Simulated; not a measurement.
**C5H10O2 (4-methyl-1,3-dioxane): CCSD/6-31G(d) (spherical functions)**

Aim: the vertical ionisation energy of C5H10O2 (4-methyl-1,3-dioxane) at CCSD/6-31G* (spherical functions), from 2 runs. 

Program for the calculation: unnamed code.

25 further runs of the same task are left out: 25 set aside as unsound or not needed. Runs told in other sessions of the task aren't counted.

### Step 1. Starting point

The species is C5H10O2 (17 atoms), meant as a singlet with charge 0. As SMILES, `CC1CCOCO1`. Geometry: relaxed at PBE0-D4/def2-TZVP. This is a higher conformer, about 13 kJ/mol above the lowest found by a separate search.

Some bond lengths: C1–C2 1.520 Å, C2–C3 1.527 Å, C3–C4 1.517 Å, C4–O5 1.413 Å, O5–C6 1.395 Å, C2–O7 1.426 Å, C6–O7 1.394 Å, C1–H8 1.091 Å, C1–H9 1.092 Å, C1–H10 1.093 Å, C2–H11 1.093 Å, C3–H12 1.093 Å, C3–H13 1.094 Å, C4–H14 1.101 Å, C4–H15 1.091 Å, C6–H16 1.104 Å. Some angles: C1–C2–C3 113.8°, C1–C2–O7 112.1°, C3–C2–O7 109.4°, C2–C3–C4 110.5°, C3–C4–O5 110.1°, C4–O5–C6 110.2°, O5–C6–O7 113.1°, C2–O7–C6 113.5°, C1–C2–H11 108.1°, C3–C2–H11 109.0°.

### Step 2. A single-point energy at CCSD/6-31G(d) (spherical functions)

job.yaml

```yaml
basis:
  gaussian:
    orbitals: 6-31G_st_-spherical.json
crystal:
  periodic: [false, false, false]
  atoms:
    - {symbol: C, position_ang: [0.210760, -1.632870, -0.724210]}
    - {symbol: C, position_ang: [0.886880, -0.297200, -0.462930]}
    - {symbol: C, position_ang: [0.070700, 0.907180, -0.926650]}
    - {symbol: C, position_ang: [-1.043240, 1.204310, 0.059710]}
    - {symbol: O, position_ang: [-0.515170, 1.328310, 1.364660]}
    - {symbol: C, position_ang: [0.148030, 0.156820, 1.729980]}
    - {symbol: O, position_ang: [1.237200, -0.132500, 0.909770]}
    - {symbol: H, position_ang: [0.809890, -2.442320, -0.303440]}
    - {symbol: H, position_ang: [-0.791670, -1.692680, -0.296330]}
    - {symbol: H, position_ang: [0.119940, -1.796610, -1.800680]}
    - {symbol: H, position_ang: [1.848300, -0.296470, -0.982940]}
    - {symbol: H, position_ang: [0.727670, 1.779090, -0.980740]}
    - {symbol: H, position_ang: [-0.337810, 0.729660, -1.925630]}
    - {symbol: H, position_ang: [-1.807030, 0.411500, 0.045760]}
    - {symbol: H, position_ang: [-1.538910, 2.148020, -0.172300]}
    - {symbol: H, position_ang: [-0.569470, -0.682110, 1.732170]}
    - {symbol: H, position_ang: [0.543910, 0.307850, 2.733810]}
correlation:
  method: ccsd
  frozen_orbitals: {C: 1, H: 0, O: 1}
accuracy: high
scf:
  omitted_lower_state_checks: [cluster_reference, increment]
```

The basis set 6-31G* is read from a file made from the Basis Set Exchange's data (not shown).

Started as:

```bash
$ dft run job.yaml --threads 1 --pin off --max-ram 3480MiB --events-out events.jsonl --progress --plain --runs-dir runs
```

What it wrote, cut to the lines that bear on the results:

```text
Warning: RAYON_NUM_THREADS=1 ignored (pool sized by the plan → 1); use --threads N
Functional definition: HF
  name "HF"
[...]
3054 factors; integrals over basis functions are off by at most 3.6e-9 eV
[...]
mean field -9384.28657994 eV, -344.8661709150 hartree, gradient 2.5e-8 eV, S^2 0.000000; 0 other end points of the search recorded, 0 dependent functions left out
7 core orbitals not correlated: weight in the atoms' cores, before any rotation towards them, 1.000 or more for the frozen orbitals, at most 0.000 for the correlated occupied ones
reference -9384.28657994 eV, -344.8661709150 hartree; 21, 21 occupied and 90, 90 virtual orbitals, 3054 factors
second order -26.98160841 eV of doubles, -0.00000000 eV of singles
cycle   1  -27.76066535 eV  change   -7.8e-1 eV  update   1.1e-1
[...]
cycle  20  -28.65141653 eV  change   8.2e-10 eV  update   1.9e-9
Total energy: -9412.93799648 eV, -345.9190910519 hartree
Checks for a lower state left out: cluster_reference, increment
```

It took 71 s on 1 thread of Arm Neoverse V2, shared host; peak memory 1.4 GiB.

### Step 3. The doublet cation at the same level

in.yaml

```yaml
crystal:
  periodic: [false, false, false]
  atoms:
    - {symbol: C, position_ang: [0.210760, -1.632870, -0.724210]}
    - {symbol: C, position_ang: [0.886880, -0.297200, -0.462930]}
    - {symbol: C, position_ang: [0.070700, 0.907180, -0.926650]}
    - {symbol: C, position_ang: [-1.043240, 1.204310, 0.059710]}
    - {symbol: O, position_ang: [-0.515170, 1.328310, 1.364660]}
    - {symbol: C, position_ang: [0.148030, 0.156820, 1.729980]}
    - {symbol: O, position_ang: [1.237200, -0.132500, 0.909770]}
    - {symbol: H, position_ang: [0.809890, -2.442320, -0.303440]}
    - {symbol: H, position_ang: [-0.791670, -1.692680, -0.296330]}
    - {symbol: H, position_ang: [0.119940, -1.796610, -1.800680]}
    - {symbol: H, position_ang: [1.848300, -0.296470, -0.982940]}
    - {symbol: H, position_ang: [0.727670, 1.779090, -0.980740]}
    - {symbol: H, position_ang: [-0.337810, 0.729660, -1.925630]}
    - {symbol: H, position_ang: [-1.807030, 0.411500, 0.045760]}
    - {symbol: H, position_ang: [-1.538910, 2.148020, -0.172300]}
    - {symbol: H, position_ang: [-0.569470, -0.682110, 1.732170]}
    - {symbol: H, position_ang: [0.543910, 0.307850, 2.733810]}
basis:
  gaussian:
    orbitals: 6-31G_st_-spherical.json
total_charge: 1
magnetization:
  spin_polarized: true
  initial_magnetization: 1
correlation:
  method: ccsd
  frozen_orbitals: {C: 1, H: 0, O: 1}
accuracy: high
scf:
  omitted_lower_state_checks: [cluster_reference, increment]
```

The basis set 6-31G* is read from a file made from the Basis Set Exchange's data (not shown).

Started as:

```bash
$ dft run in.yaml --threads 1 --pin off --max-ram 3480MiB --events-out events.jsonl --progress --plain --runs-dir runs
```

What it wrote:

```text
Warning: RAYON_NUM_THREADS=1 ignored (pool sized by the plan → 1); use --threads N
[... 14 lines left out ...]
7 core orbitals not correlated: weight in the atoms' cores, before any rotation towards them, 1.000 or more for the frozen orbitals, at most 0.000 for the correlated occupied ones
[... 50 lines left out ...]
Total energy: -9403.34007494 eV, -345.5663739412 hartree
Checks for a lower state left out: cluster_reference, increment
```

Wall time 11 min (1 thread of Arm Neoverse V2, shared host); peak memory 2.8 GiB.

### Step 4. Outcome

At CCSD/6-31G* (spherical functions), 7 core orbitals frozen:

```
                                                    quantity          value
                               singlet C5H10O2: total energy  -345.91909 Eh
singlet C5H10O2: correlation energy (7 core orbitals frozen)    -1052.9 mEh
                              singlet C5H10O2: T1 diagnostic          0.010
                                doublet cation: total energy  -345.56637 Eh
 doublet cation: correlation energy (7 core orbitals frozen)    -1027.1 mEh
           doublet cation: ⟨S²⟩ of the reference determinant          0.763
                               doublet cation: T1 diagnostic          0.033
          vertical ionisation energy (to the doublet cation)       9.598 eV
```

The vertical ionisation energy comes to 9.60 eV (926 kJ/mol).
